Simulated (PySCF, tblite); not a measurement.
# C₄H₆F₂GeO₂: geometry, infrared bands and NMR shifts

Aim: predict the infrared bands and NMR shifts of C₄H₆F₂GeO₂ (`CO[C@@]1(F)[GeH2][O]C=C1F`).

Computed with tblite 0.8.0 and PySCF 2.14.0, with density-fitted response routines of our own, on a single molecule in the gas phase. Atoms count from 0, in the outputs and in this text.

**1. Starting geometry**

15 atoms, charge 0, multiplicity 1; geometry from: force field or distance geometry start.

Bonds of the start (Å): C0–O1 1.39, O1–C2 1.37, C2–F3 1.39, C2–Ge4 1.96, Ge4–O5 1.82, O5–C6 1.37, C6–C7 1.29, C7–F8 1.39, C7–C2 1.47, C0–H9 1.11, C0–H10 1.10, C0–H11 1.11, Ge4–H12 1.54, Ge4–H13 1.55, C6–H14 1.13.

**2. Optimising the geometry with GFN2-xTB**

Job settings and geometry (Å):

```
{"job": {"kind": "relax", "xc": "GFN2-xTB", "basis": "xTB"}, "charge": 0, "multiplicity": 1}
C      2.210100     0.076400     0.322300
O      1.153100    -0.236200    -0.525000
C      0.008100     0.491400    -0.309200
F      0.182300     1.854700    -0.495100
Ge    -1.334200    -0.226700    -1.541800
O     -1.936800    -1.381400    -0.270000
C     -1.604200    -0.760600     0.908200
C     -0.685500     0.139600     0.940000
F     -0.330500     0.779400     2.123700
H      2.519300     1.143200     0.236500
H      3.060100    -0.556200     0.011400
H      2.002000    -0.155300     1.391200
H     -2.384800     0.841400    -1.902100
H     -0.706500    -0.946400    -2.761500
H     -2.156800    -1.055400     1.849600
```

Started as:

```
> OMP_NUM_THREADS=1 python probes_run.py task.json out
```

This one command runs all jobs of the session in turn.

**Question.** This job is followed by: GFN2-xTB harmonic vibrations, gas phase; GIAO PBE0/pcSseg-1 NMR shielding, non-relativistic, gas phase. Predict these results of the whole session: strongest single infrared mode (GFN2-xTB); zero-point energy (GFN2-xTB); 13C shifts against TMS (PBE0/pcSseg-1); 1H shifts against TMS (PBE0/pcSseg-1, means over atoms taken as alike); 17O shifts against H2O (PBE0/pcSseg-1); 19F shifts against CFCl3 (PBE0/pcSseg-1); 73Ge shifts against GeMe4 (PBE0/pcSseg-1); surface potential, least and greatest.

**Answer**, as computed:

| quantity | value |
| --- | --- |
| strongest single infrared mode (GFN2-xTB) | 2019 cm⁻¹, 399 km/mol |
| zero-point energy (GFN2-xTB) | 57.1 kcal/mol |
| 13C shifts against TMS (PBE0/pcSseg-1) | 156.9, 150.0, 122.8, 55.4 ppm |
| 1H shifts against TMS (PBE0/pcSseg-1, means over atoms taken as alike) | 7.25, 5.54, 5.26, 3.86 ppm |
| 17O shifts against H2O (PBE0/pcSseg-1) | 93.3, 64.3 ppm |
| 19F shifts against CFCl3 (PBE0/pcSseg-1) | -158.8, -190.6 ppm |
| 73Ge shifts against GeMe4 (PBE0/pcSseg-1) | 0 ppm |
| surface potential, least and greatest | -1.16 V and 1.81 V |

The optimisation took 79 steps and gained 0.469 eV; among the close pairs (by a distance rule), C2–Ge4 changed most, from 1.959 to 2.012 Å. All 39 modes are real, so the xTB geometry is a minimum. The strongest single mode, at 2019 cm⁻¹, moves mainly H13. GFN2-xTB is a fitted tight-binding method: band positions and strengths are rough. Its intensities can rank the bands wrongly. The most deshielded hydrogen is H14 (hydrogen on an alkene carbon bearing oxygen), at 7.25 ppm: olefinic region. At PBE0/pcSseg-1: Shielding is most anisotropic at Ge4 (span 215 ppm, paramagnetic term -1424 ppm). By nearest atom (PBE0/pcSseg-1), the HOMO sits on C7 33 %; O5 26 % and the LUMO on Ge4 31 %; H12, H13 about 17 % each. Spin-orbit coupling is left out, which matters for shieldings and couplings at and beside the heavy atoms.

Wall times with 15 atoms in the input: PBE0/pcSseg-1 NMR shielding in PySCF, 54 s, on one thread of Arm Neoverse V2. The times give a sense of scale. The hosts were shared with other jobs.
